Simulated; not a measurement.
Predict the output of the script below (unnamed code's Python interface).

Script `run_opt.py`:
```python
# -*- coding: utf-8 -*-
"""Minimum-energy structure of CH7AlFNSi."""

import itertools

import dft as az
from ase.data import atomic_numbers, covalent_radii
import numpy as np

mol = (
    az.Crystal.molecule()
    .atom("N", [-0.9426, 1.8879, 1.1264])
    .atom("Si", [-0.2735, 0.2999, 0.9605])
    .atom("F", [1.1114, 0.2299, 1.864])
    .atom("C", [0.1987, -0.0279, -0.8361])
    .atom("Al", [0.874, -1.8824, -1.0365])
    .atom("H", [-0.3068, 2.6217, 0.7018])
    .atom("H", [-1.8089, 1.9502, 0.5045])
    .atom("H", [-1.1876, -0.6829, 1.4469])
    .atom("H", [0.8711, 0.7187, -1.1524])
    .atom("H", [-0.8005, 0.0444, -1.4122])
    .atom("H", [2.1986, -2.271, -0.2196])
    .atom("H", [0.1431, -2.9437, -1.9134])
)

setup = (
    mol.calculation()
    .basis(gaussian="cc-pVDZ")
    .functional("b3lyp", dispersion="d4")
)
symbols = [site.symbol for site in mol.cartesian_sites]
start = np.array([site.position_ang for site in mol.cartesian_sites], dtype=float)
def progress(event):
    if event["event"] == "relax_step":
        row = event["data"]
        print(f"step {row['step']:3d}  E = {row['lagrangian_ev']:.6f} eV  largest force component {row['allowed_force_max_ev_ang']:.4f} eV/A")


summary = setup.relax(force_tolerance=0.005).session().plan().execute(on_event=progress).report
end = np.array(summary["positions_ang"])

print(f"E = {summary['free_energy_ev']:.6f} eV = {summary['free_energy_ev'] / 27.211386246:.7f} Ha")
print("converged:", summary["converged"], " doubts:", summary["published_state_doubts"] or "none")

# pairs closer than 1.2 times the sum of covalent radii, before or after
radius = [covalent_radii[atomic_numbers[s]] for s in symbols]
span = lambda where, i, j: np.linalg.norm(where[i] - where[j])
bonded = [(i, j) for i, j in itertools.combinations(range(len(symbols)), 2) if min(span(start, i, j), span(end, i, j)) < 1.2 * (radius[i] + radius[j])]
print("pair        before    after (A)")
for i, j in bonded:
    print(f"{symbols[i]}{i}-{symbols[j]}{j}".ljust(10), f"{span(start, i, j):8.4f} {span(end, i, j):8.4f}")
for first, second in list(itertools.combinations(bonded, 2)):
    shared = set(first) & set(second)
    if shared and symbols[(j := shared.pop())] != "H":
        i, k = sorted((set(first) | set(second)) - {j})
        u, v = end[i] - end[j], end[k] - end[j]
        angle = np.degrees(np.arccos(np.clip(u @ v / np.linalg.norm(u) / np.linalg.norm(v), -1, 1)))
        print(f"final angle {symbols[i]}{i}-{symbols[j]}{j}-{symbols[k]}{k}: {angle:.2f} deg")
```

Running `python run_opt.py` prints:
```text
step   1  E = -19835.852538 eV  largest force component 2.4758 eV/A
step   2  E = -19836.133301 eV  largest force component 0.8531 eV/A
step   3  E = -19836.192179 eV  largest force component 0.3016 eV/A
step   4  E = -19836.198374 eV  largest force component 0.5548 eV/A
step   5  E = -19836.227476 eV  largest force component 0.5033 eV/A
step   6  E = -19836.253741 eV  largest force component 0.2101 eV/A
step   7  E = -19836.285926 eV  largest force component 0.1276 eV/A
step   8  E = -19836.294014 eV  largest force component 0.9978 eV/A
step   9  E = -19836.294956 eV  largest force component 0.7605 eV/A
step  10  E = -19836.318303 eV  largest force component 0.9265 eV/A
step  11  E = -19836.350680 eV  largest force component 0.2488 eV/A
step  12  E = -19836.383388 eV  largest force component 0.1723 eV/A
step  13  E = -19836.396928 eV  largest force component 1.2580 eV/A
step  14  E = -19836.453834 eV  largest force component 0.8418 eV/A
step  15  E = -19836.587019 eV  largest force component 0.6345 eV/A
step  16  E = -19836.704153 eV  largest force component 0.6880 eV/A
step  17  E = -19836.729998 eV  largest force component 0.3125 eV/A
step  18  E = -19836.754766 eV  largest force component 0.3121 eV/A
step  19  E = -19836.744616 eV  largest force component 0.4505 eV/A
step  20  E = -19836.772864 eV  largest force component 0.1023 eV/A
step  21  E = -19836.780302 eV  largest force component 0.1159 eV/A
step  22  E = -19836.784322 eV  largest force component 0.1420 eV/A
step  23  E = -19836.785366 eV  largest force component 0.0953 eV/A
step  24  E = -19836.786429 eV  largest force component 0.0298 eV/A
step  25  E = -19836.786671 eV  largest force component 0.0085 eV/A
step  26  E = -19836.786793 eV  largest force component 0.0089 eV/A
step  27  E = -19836.786810 eV  largest force component 0.0074 eV/A
step  28  E = -19836.786815 eV  largest force component 0.0029 eV/A
E = -19836.787115 eV = -728.9884806 Ha
converged: True  doubts: none
pair        before    after (A)
N0-Si1       1.7312   1.7123
N0-H5        1.0597   1.0166
N0-H6        1.0682   1.0161
Si1-F2       1.6550   1.7944
Si1-C3       1.8863   1.8374
Si1-H7       1.4276   1.4850
F2-Al4       3.5960   2.0250
C3-Al4       1.9838   2.0398
C3-H8        1.0534   1.1012
C3-H9        1.1556   1.1020
Al4-H10      1.6040   1.5934
Al4-H11      1.5587   1.5907
final angle Si1-N0-H5: 120.32 deg
final angle Si1-N0-H6: 121.12 deg
final angle N0-Si1-F2: 109.72 deg
final angle N0-Si1-C3: 117.37 deg
final angle N0-Si1-H7: 109.18 deg
final angle H5-N0-H6: 111.31 deg
final angle F2-Si1-C3: 92.37 deg
final angle F2-Si1-H7: 100.42 deg
final angle Si1-F2-Al4: 94.39 deg
final angle C3-Si1-H7: 123.68 deg
final angle Si1-C3-Al4: 92.60 deg
final angle Si1-C3-H8: 112.89 deg
final angle Si1-C3-H9: 111.98 deg
final angle F2-Al4-C3: 80.30 deg
final angle F2-Al4-H10: 103.65 deg
final angle F2-Al4-H11: 104.22 deg
final angle Al4-C3-H8: 116.39 deg
final angle Al4-C3-H9: 113.18 deg
final angle C3-Al4-H10: 116.59 deg
final angle C3-Al4-H11: 117.67 deg
final angle H8-C3-H9: 109.06 deg
final angle H10-Al4-H11: 121.92 deg
```

Reading the output:
- Total energies depend on the basis set; only differences at equal settings carry meaning.
- The end point is the stationary point reached from this start; no frequency run checks that it is a minimum, and the basis set is modest.
- b3lyp holds the VWN-RPA fit, as in Gaussian; the form of ORCA and Turbomole is b3lyp5.
- The bonding changed during the relaxation, so the end is another isomer than the start names.
- Wall time of the script: 3.6 min on 1 thread of Arm Neoverse V1 (shared host), peak memory 0.34 GiB.
